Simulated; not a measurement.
# CuO (zincblende): one cell, many starting occupations, part 3 of 4

Aim: start the open shells of CuO (zincblende) from different occupation matrices at one fixed cell, and see in which states the SCF ends. Cell and atoms stay fixed. The start comes from a prototype table, not from a measured structure.

DFT PBE+U (U_eff = 8 eV on Cu d), plane waves, PAW. Earlier steps stand in the parts before.

## 4. Random orbitals: single harmonics, first filling

File input.yaml:

```yaml
crystal:
  lattice:
    - [0.0, 2.32725273, 2.32725273]
    - [2.32725273, 0.0, 2.32725273]
    - [2.32725273, 2.32725273, 0.0]
  atoms:
    - { symbol: Cu, position: [0.0, 0.0, 0.0], spin: 1.0 }
    - { symbol: O, position: [0.25, 0.25, 0.25] }
basis:
  ecutwfc: 420
  ecutrho_ratio: 4
kpoints:
  mp_grid: { grid: [7, 7, 7] }
hamiltonian:
  xc: pbe
  hubbard:
    sites:
      - { site: 0, l: d, u_eff: 8.0, starting_ns: [{ spin: up, occupation_matrix: s0up }, { spin: down, occupation_matrix: s0down }] }
    occupation_matrices:
      s0up:
        matrix:
          - [0.97, 0.0, 0.0, 0.0, 0.0]
          - [0.0, 0.97, 0.0, 0.0, 0.0]
          - [0.0, 0.0, 0.97, 0.0, 0.0]
          - [0.0, 0.0, 0.0, 0.97, 0.0]
          - [0.0, 0.0, 0.0, 0.0, 0.97]
      s0down:
        matrix:
          - [0.97, 0.0, 0.0, 0.0, 0.0]
          - [0.0, 0.97, 0.0, 0.0, 0.0]
          - [0.0, 0.0, 0.97, 0.0, 0.0]
          - [0.0, 0.0, 0.0, 0.97, 0.0]
          - [0.0, 0.0, 0.0, 0.0, 0.02]
    ns_hold: { iters: 12 }
scf:
  occupations: { method: gaussian, width: 0.05 }
  lower_state_search: "off"
  max_iter: 150
output:
  forces: true
  stress: true
  eigenvalues: true
  populations: true
  hubbard: { sites: [{ site: 0, l: d }] }
  write_density: true
  write_potential: true
  elf: true
  volumetric_format: npy
magnetization:
  spin_polarized: true
```

The typed matrices put 0.97 on the chosen orbitals and 0.02 on the others, and are held for 12 cycles.

Command:

```sh
$ dft run input.yaml --threads 2 --pin off --max-ram 3072MiB --backend cpu --events-out ev --progress --plain --runs-dir out
```

What it wrote, shortened:

```text
Warning: crystal.symmetry: narrowed to the stabiliser of the occupation matrices — unitary ops 24 → 8; lowered by the specified shell (site 0, l: d); largest admitted image defect 8.9e-16, smallest excluded 9.5e-1 — at a splitting's scale: the group the occupation matrices' own texture admits
Warning: RAYON_NUM_THREADS=2 ignored (pool sized by the plan → 2); use --threads N
[...]
  Cu0 d_3D: site group Td (-43m)
  Cu0 d_3D up     Tr n = 4.9823  λ = 0.995 0.996 0.996 0.997 0.998  [5× z2 0.20 (T2 0.60) T2(0.60)]
  Cu0 d_3D dn     Tr n = 4.1849  λ = 0.202 0.995 0.995 0.997 0.997  [xy 1.00 (T2 1.00) T2(1.00) | 4× z2 0.25 (E 0.50) E(0.50)]
  specified occupation → Cu0 d_3D up: matrix, ‖Δ‖_F = 0.0592, Tr Δ = -0.1323, displaced = 0.0661, d_λ = 0.0592; orbital distance = 0.0000
  specified occupation → Cu0 d_3D dn: matrix, ‖Δ‖_F = 0.1889, Tr Δ = -0.2849, displaced = 0.1425, d_λ = 0.1889; orbital distance = 0.0000
  Tr n, λ and their labels are of the run-group-symmetrised matrices; stabiliser: 8 of 48 elements of G0×{1,Θ} (closed), max defect 2.3e-15 at τ = 5.1e-4
```

Wall time 5.8 s (2 threads of Arm Neoverse V2, shared host); peak memory 0.32 GiB.

End state: no gap, pressure -2.8 GPa, moments in spheres Cu 0.79; O 0.14 μB, largest force component 0.00 eV/Å, 8 symmetry operations imposed.

How the shells are filled (orbitals counted by the eigenvalues of the occupation matrices):

```
         shell  channel  electrons  over 0.8  0.2 to 0.8  under 0.2
Cu 3d (atom 1)       up       4.98         5           0          0
Cu 3d (atom 1)     down       4.19         4           1          0
```

The maps below are laid out on this run's own conventional cell (a, b, c = 4.655, 4.655, 4.655 Å).

Density in a lattice plane of the grid's cell (edges 4.65 and 4.65 Å, at 0.000 of the third edge), which holds Cu.

Ten even steps from '0' (0.02 e/Å³) to '9' (69.81 e/Å³):
```
541000000000000000000014
110000000000000000000001
000000000000000000000000
000000000000000000000000
000000000000000000000000
000000000000000000000000
000000000000000000000000
000000000001110000000000
000000000014541000000000
000000000026962000000000
000000000014541000000000
000000000001110000000000
000000000000000000000000
000000000000000000000000
000000000000000000000000
000000000000000000000000
000000000000000000000000
110000000000000000000001
541000000000000000000014
962000000000000000000026
```
Columns run along the first of these edges and rows up along the second, over one cell in 24 and 20 even steps from the bottom left corner. Atoms in the plane (fractional): Cu at (0.00, 0.00), Cu at (0.50, 0.50).

ELF in the same plane.

Ten even steps from ' ' (0.01) to '@' (0.93):
```
%%##==::......                      ......::==##
++==::..........                  ..........::==
::::..    ..::::....          ....::::..    ..::
..........::--::::..          ..::::--::........
........::------::..............::------::......
      ..::::--::..................::--::::..    
      ....::::..    ..::::::..    ..::::....    
          ..........::==++==::..........        
            ......::==##%%##==::......          
            ....::--**@@@@@@**--::....          
            ......::==##%%##==::......          
          ..........::==++==::..........        
      ....::::..    ..::::::..    ..::::....    
      ..::::--::..................::--::::..    
........::------::..............::------::......
..........::--::::..          ..::::--::........
::::..    ..::::....          ....::::..    ..::
++==::..........                  ..........::==
%%##==::......                      ......::==##
@@@@**--::....                      ....::--**@@
```
Columns run along the first of these edges and rows up along the second, over one cell in 24 and 20 even steps from the bottom left corner. Atoms in the plane (fractional): Cu at (0.00, 0.00), Cu at (0.50, 0.50).

Both are smooth fields of the valence electrons: close to the nuclei they are not physical.

Spin density (up less down) in a lattice plane of the grid's cell (edges 4.65 and 4.65 Å, at 0.000 of the third edge), which holds Cu.

Ten even steps from '0' (-0.02 e/Å³) to '9' (3.54 e/Å³):
```
652000000000000000000025
121000000000000000000012
000000000000000000000000
000000000000000000000000
000000000000000000000000
000000000000000000000000
000000000000000000000000
000000000012121000000000
000000000025652000000000
000000000027972000000000
000000000025652000000000
000000000012121000000000
000000000000000000000000
000000000000000000000000
000000000000000000000000
000000000000000000000000
000000000000000000000000
121000000000000000000012
652000000000000000000025
972000000000000000000027
```
Columns run along the first of these edges and rows up along the second, over one cell in 24 and 20 even steps from the bottom left corner. Atoms in the plane (fractional): Cu at (0.00, 0.00), Cu at (0.50, 0.50).

Outside the cores ELF peaks at 0.84 in the shell around O, 0.6 Å from O.

ELF in the plane through atom 1 (Cu) and two of its nearest O neighbours, 7.2 Å on a side, that atom in the middle and its first bond to the right.

Ten even steps from ' ' (0.01) to '@' (0.93):
```
**++##%%++..                        ..::**%%**::..
%%%%%%**::..      ......            ..::::::::....
--::..........::==****++--..          ............
....::----::..==%%%%%%%%##==..                    
..::**@@##::..**%%++==##%%++::                    
..::++##++::..++%%####%%##++..                    
....::::......--##%%%%##==::      ..::::::..      
    ....      ..::::............--++####**==::    
                  ..::--++==::..++%%%%%%%%##==..  
                  ..::**@@**::..**%%++==##%%++..  
                  ..::==++--::..++%%%%%%%%##==..  
------..          ..............--**####==::..    
%%%%%%++::                        ..........::....
##**%%%%++..                        ..::++##++::..
**--##%%++::                        ..--##@@**::..
%%%%%%##--..                        ..::------....
++==--......  ..--++++==::..          ............
......::::....==##%%%%%%**--..                    
..::**%%**::..++%%**++##%%++..                    
```
Atoms in the plane (Å from the middle): O (-3.4, -1.9), Cu (-2.7, 1.9), O (-0.7, 1.9), Cu (0.0, 0.0), O (2.0, 0.0), Cu (2.7, -1.9).

## 5. Random orbitals: fully mixed, first filling

input.yaml, as its differences from that of step 4:

```diff
@@ -28,8 +28,8 @@
         matrix:
-          - [0.97, 0.0, 0.0, 0.0, 0.0]
-          - [0.0, 0.97, 0.0, 0.0, 0.0]
-          - [0.0, 0.0, 0.97, 0.0, 0.0]
-          - [0.0, 0.0, 0.0, 0.97, 0.0]
-          - [0.0, 0.0, 0.0, 0.0, 0.02]
-    ns_hold: { iters: 12 }
+          - [0.846, 0.062, 0.16533, -0.25489, -0.07922]
+          - [0.062, 0.939, -0.08267, 0.12744, 0.03961]
+          - [0.16533, -0.08267, 0.74955, 0.33985, 0.10563]
+          - [-0.25489, 0.12744, 0.33985, 0.44606, -0.16285]
+          - [-0.07922, 0.03961, 0.10563, -0.16285, 0.91939]
+    ns_hold: until_converged
 scf:
```

The typed matrices put 0.97 on the chosen orbitals and 0.02 on the others, and are held until the SCF converges, then released.

Command:

```sh
$ dft run input.yaml --threads 2 --pin off --max-ram 3072MiB --backend cpu --events-out ev --progress --plain --runs-dir out
```

What it wrote, shortened:

```text
Warning: crystal.symmetry: narrowed to the stabiliser of the occupation matrices — unitary ops 24 → 1; lowered by the specified shell (site 0, l: d); largest admitted image defect 4.4e-16, smallest excluded 1.9e-1 — at a splitting's scale: the group the occupation matrices' own texture admits
Warning: RAYON_NUM_THREADS=2 ignored (pool sized by the plan → 2); use --threads N
Cu: projections on atomic orbitals take those of the free atom [Ne] 3s2 3p6 3d10 4s1, of charge +0.00 (hamiltonian.pseudopotentials.projection_atoms); the dataset's partial waves leave at most 2.0e-6 of an orbital's norm unspanned inside its sphere
[...]
WARN: hamiltonian.hubbard: on 1 of 2 specified blocks the occupation matrix of this SCF's result fails the test of the specified filling. At site 0 ↓ (sites count from 0 in the list of atoms of the cell that this SCF solves) the least filled combination of the orbitals specified full has [...]
     1      O      7.1133     0.1628
  spilling = 0.007004 (of n_electrons = 25.000000)
--- Occupation matrices: 1 shell (run DFT+U table (all-electron-ortho-atomic); ε = 2.00e-2, under-converged) ---
  Cu0 d_3D: site group Td (-43m)
  Cu0 d_3D up     Tr n = 4.9818  λ = 0.995 0.996 0.996 0.997 0.997  [5× z2 0.20 (T2 0.60) T2(0.60)]
  Cu0 d_3D dn     Tr n = 4.1586  λ = 0.173 0.996 0.996 0.997 0.997  [xz 0.33 (T2 1.00) T2(1.00) | 4× z2 0.25 (T2 0.50) T2(0.50)]
  specified occupation → Cu0 d_3D up: matrix, ‖Δ‖_F = 0.0590, Tr Δ = -0.1318, displaced = 0.0659, d_λ = 0.0590; orbital distance = 0.0000
  specified occupation → Cu0 d_3D dn: matrix, ‖Δ‖_F = 1.0840, Tr Δ = -0.2586, displaced = 0.7996, d_λ = 0.1621; orbital distance = 1.2116
  Tr n, λ and their labels are of the run-group-symmetrised matrices; stabiliser: 6 of 48 elements of G0×{1,Θ} (closed), max defect 3.0e-3 at τ = 4.9e-3
```

Run time: 2 min. Hardware: 2 threads of Arm Neoverse V2, shared host; peak memory 0.69 GiB.

It ends with a gap on the mesh of 0.48 eV, pressure -2.5 GPa, moments in spheres Cu 0.82; O 0.11 μB, largest force component 0.37 eV/Å, 1 symmetry operation imposed. The program reports that the typed filling wasn't kept.

The shells' filling, with natural orbitals sorted by occupation:

```
         shell  channel  electrons  over 0.8  0.2 to 0.8  under 0.2
Cu 3d (atom 1)       up       4.98         5           0          0
Cu 3d (atom 1)     down       4.16         4           0          1
```

The maps below are laid out on this run's own conventional cell (a, b, c = 4.655, 4.655, 4.655 Å).

Density in a lattice plane of the grid's cell (edges 4.65 and 4.65 Å, at 0.000 of the third edge), which holds Cu.

Ten even steps from '0' (0.02 e/Å³) to '9' (69.81 e/Å³):
```
541000000000000000000014
110000000000000000000001
000000000000000000000000
000000000000000000000000
000000000000000000000000
000000000000000000000000
000000000000000000000000
000000000001110000000000
000000000014541000000000
000000000026962000000000
000000000014541000000000
000000000001110000000000
000000000000000000000000
000000000000000000000000
000000000000000000000000
000000000000000000000000
000000000000000000000000
110000000000000000000001
541000000000000000000014
962000000000000000000026
```
Columns run along the first of these edges and rows up along the second, over one cell in 24 and 20 even steps from the bottom left corner. Atoms in the plane (fractional): Cu at (0.00, 0.00), Cu at (0.50, 0.50).

ELF in the same plane.

Ten even steps from ' ' (0.01) to '@' (0.93):
```
%%##==::....                        ......::==##
====::..........                  ..........::==
::::..............            ....::..........::
..........::::::::..          ..::::::::........
........::::--::::..        ....::::----::......
      ..::::::::..................::::::::..    
      ................::::::................    
          ..........::======::::........        
            ......::==##%%##==::......          
            ....::--++@@@@@@++--::..            
            ......::==##%%##==::....            
          ..........::======::..........        
      ....::..........::::::..............      
      ..::::::::..................::::::::..    
    ....::::----::..............::::--::::..    
..........::::::::..          ..::::::::........
::::................          ................::
====::::........                  ..........::==
%%##==::......                      ......::==##
@@@@++--::..                        ....::--++@@
```
Columns run along the first of these edges and rows up along the second, over one cell in 24 and 20 even steps from the bottom left corner. Atoms in the plane (fractional): Cu at (0.00, 0.00), Cu at (0.50, 0.50).

Both are smooth fields of the valence electrons: close to the nuclei they are not physical.

Spin density (up less down) in a lattice plane of the grid's cell (edges 4.65 and 4.65 Å, at 0.000 of the third edge), which holds Cu.

Values in e/Å³, 12 rows by 12 columns:
```
 0.72  0.23  0.03  0.00  0.00  0.00  0.00  0.00  0.00  0.01  0.04  0.41
-0.02  0.02  0.01  0.00  0.00  0.00  0.00  0.00  0.00  0.01  0.02  0.04
 0.00  0.00  0.00  0.00  0.00  0.00  0.00  0.00  0.00  0.00  0.01  0.01
 0.00  0.00  0.00  0.00  0.01  0.03 -0.02  0.01  0.00  0.00  0.00  0.00
 0.00  0.00  0.00  0.00  0.02  0.23  0.76  0.39  0.01  0.00  0.00  0.00
 0.00  0.00  0.00  0.00 -0.02  0.72  3.65  0.76 -0.02  0.00  0.00  0.00
 0.00  0.00  0.00  0.01  0.04  0.41  0.72  0.23  0.03  0.00  0.00  0.00
 0.00  0.00  0.00  0.01  0.02  0.04 -0.02  0.02  0.01  0.00  0.00  0.00
 0.00  0.00  0.00  0.00  0.01  0.01  0.00  0.00  0.00  0.00  0.00  0.00
-0.02  0.01  0.00  0.00  0.00  0.00  0.00  0.00  0.00  0.00  0.01  0.03
 0.76  0.39  0.01  0.00  0.00  0.00  0.00  0.00  0.00  0.00  0.02  0.23
 3.65  0.76 -0.02  0.00  0.00  0.00  0.00  0.00  0.00  0.00 -0.02  0.72
```
Columns run along the first of these edges and rows up along the second, over one cell in 12 and 12 even steps from the bottom left corner. Atoms in the plane (fractional): Cu at (0.00, 0.00), Cu at (0.50, 0.50).

Maxima of ELF outside the ion cores: 0.83 in the shell around O, 0.6 Å from O.

ELF in the plane through atom 1 (Cu) and two of its nearest O neighbours, 7.2 Å on a side, that atom in the middle and its first bond to the right.

Ten even steps from ' ' (0.01) to '@' (0.93):
```
**++##%%++..                          ::**%%**::..
%%%%%%**::        ......            ....::::::....
--::..........::==****++--..          ............
  ..------....++%%%%%%%%##--..                    
  ..**@@##::..**%%++==##%%++..                    
  ::++##++::..++%%####%%##==..                    
....::::::....--##%%%%##--..      ..::::::..      
    ........  ..::::............--++####**==::    
                    ::--++--::..++%%%%%%%%##==..  
                    ::**@@**::..**%%====####++..  
                    ::==++--::..++%%%%%%%%##==..  
------....        ..............--**##**==::..    
%%%%%%++::              ....    ..................
##**%%##++..                          ::++##++....
++--##%%++..                          ::##@@**....
%%%%%%##--..                        ..::------....
++==::....    ..--++++==::..          ............
....::::::....==##%%%%%%**--..                    
  ::**%%**::..**%%**++####++..                    
```
Atoms in the plane (Å from the middle): O (-3.4, -1.9), Cu (-2.7, 1.9), O (-0.7, 1.9), Cu (0.0, 0.0), O (2.0, 0.0), Cu (2.7, -1.9).

## 6. Random orbitals: drawn by pairs, first filling

input.yaml, as its differences from that of step 5:

```diff
@@ -28,8 +28,8 @@
         matrix:
-          - [0.846, 0.062, 0.16533, -0.25489, -0.07922]
-          - [0.062, 0.939, -0.08267, 0.12744, 0.03961]
-          - [0.16533, -0.08267, 0.74955, 0.33985, 0.10563]
-          - [-0.25489, 0.12744, 0.33985, 0.44606, -0.16285]
-          - [-0.07922, 0.03961, 0.10563, -0.16285, 0.91939]
-    ns_hold: until_converged
+          - [0.97, 0.0, 0.0, 0.0, 0.0]
+          - [0.0, 0.495, 0.0, 0.475, 0.0]
+          - [0.0, 0.0, 0.97, 0.0, 0.0]
+          - [0.0, 0.475, 0.0, 0.495, 0.0]
+          - [0.0, 0.0, 0.0, 0.0, 0.97]
+    ns_hold: { iters: 12 }
 scf:
@@ -44,6 +44,2 @@
   hubbard: { sites: [{ site: 0, l: d }] }
-  write_density: true
-  write_potential: true
-  elf: true
-  volumetric_format: npy
 magnetization:
```

The typed matrices put 0.97 on the chosen orbitals and 0.02 on the others, and are held for 12 cycles.

Command:

```sh
$ dft run input.yaml --threads 2 --pin off --max-ram 3072MiB --backend cpu --events-out ev --progress --plain --runs-dir out
```

What it wrote, shortened:

```text
Warning: crystal.symmetry: narrowed to the stabiliser of the occupation matrices — unitary ops 24 → 2; lowered by the specified shell (site 0, l: d); largest admitted image defect 4.4e-16, smallest excluded 4.1e-1 — at a splitting's scale: the group the occupation matrices' own texture admits
Warning: RAYON_NUM_THREADS=2 ignored (pool sized by the plan → 2); use --threads N
Cu: projections on atomic orbitals take those of the free atom [Ne] 3s2 3p6 3d10 4s1, of charge +0.00 (hamiltonian.pseudopotentials.projection_atoms); the dataset's partial waves leave at most 2.0e-6 of an orbital's norm unspanned inside its sphere
[...]
WARN: hamiltonian.hubbard: on 1 of 2 specified blocks the occupation matrix of this SCF's result fails the test of the specified filling. At site 0 ↓ (sites count from 0 in the list of atoms of the cell that this SCF solves) the least filled combination of the orbitals specified full has [...]
     0     Cu     17.7329     0.7951
     1      O      7.0964     0.1927
  spilling = 0.006829 (of n_electrons = 25.000000)
--- Occupation matrices: 1 shell (run DFT+U table (all-electron-ortho-atomic); ε = 3.53e-3) ---
  Cu0 d_3D: site group Td (-43m)
  Cu0 d_3D up     Tr n = 4.9823  λ = 0.995 0.996 0.996 0.997 0.998  [5× z2 0.20 (T2 0.60) T2(0.60)]
  Cu0 d_3D dn     Tr n = 4.1849  λ = 0.202 0.995 0.995 0.997 0.997  [xz 1.00 (T2 1.00) T2(1.00) | 4× yz 0.25 (T2 0.50) T2(0.50)]
  specified occupation → Cu0 d_3D up: matrix, ‖Δ‖_F = 0.0592, Tr Δ = -0.1323, displaced = 0.0661, d_λ = 0.0592; orbital distance = 0.0000
  specified occupation → Cu0 d_3D dn: matrix, ‖Δ‖_F = 0.8893, Tr Δ = -0.2849, displaced = 0.6577, d_λ = 0.1889; orbital distance = 1.0000
  Tr n, λ and their labels are of the run-group-symmetrised matrices; stabiliser: 8 of 48 elements of G0×{1,Θ} (closed), max defect 6.1e-4 at τ = 7.5e-4
```

It took 27 s on 2 threads of Arm Neoverse V2, shared host; peak memory 0.39 GiB.

End state: no gap, pressure -2.8 GPa, moments in spheres Cu 0.79; O 0.14 μB, largest force component 0.00 eV/Å, 2 symmetry operations imposed. The program reports that the typed filling wasn't kept.

How the shells are filled (orbitals counted by the eigenvalues of the occupation matrices):

```csv
shell,channel,electrons,over 0.8,0.2 to 0.8,under 0.2
Cu 3d (atom 1),up,4.98,5,0,0
Cu 3d (atom 1),down,4.19,4,1,0
```

[end of part 3 of 4]
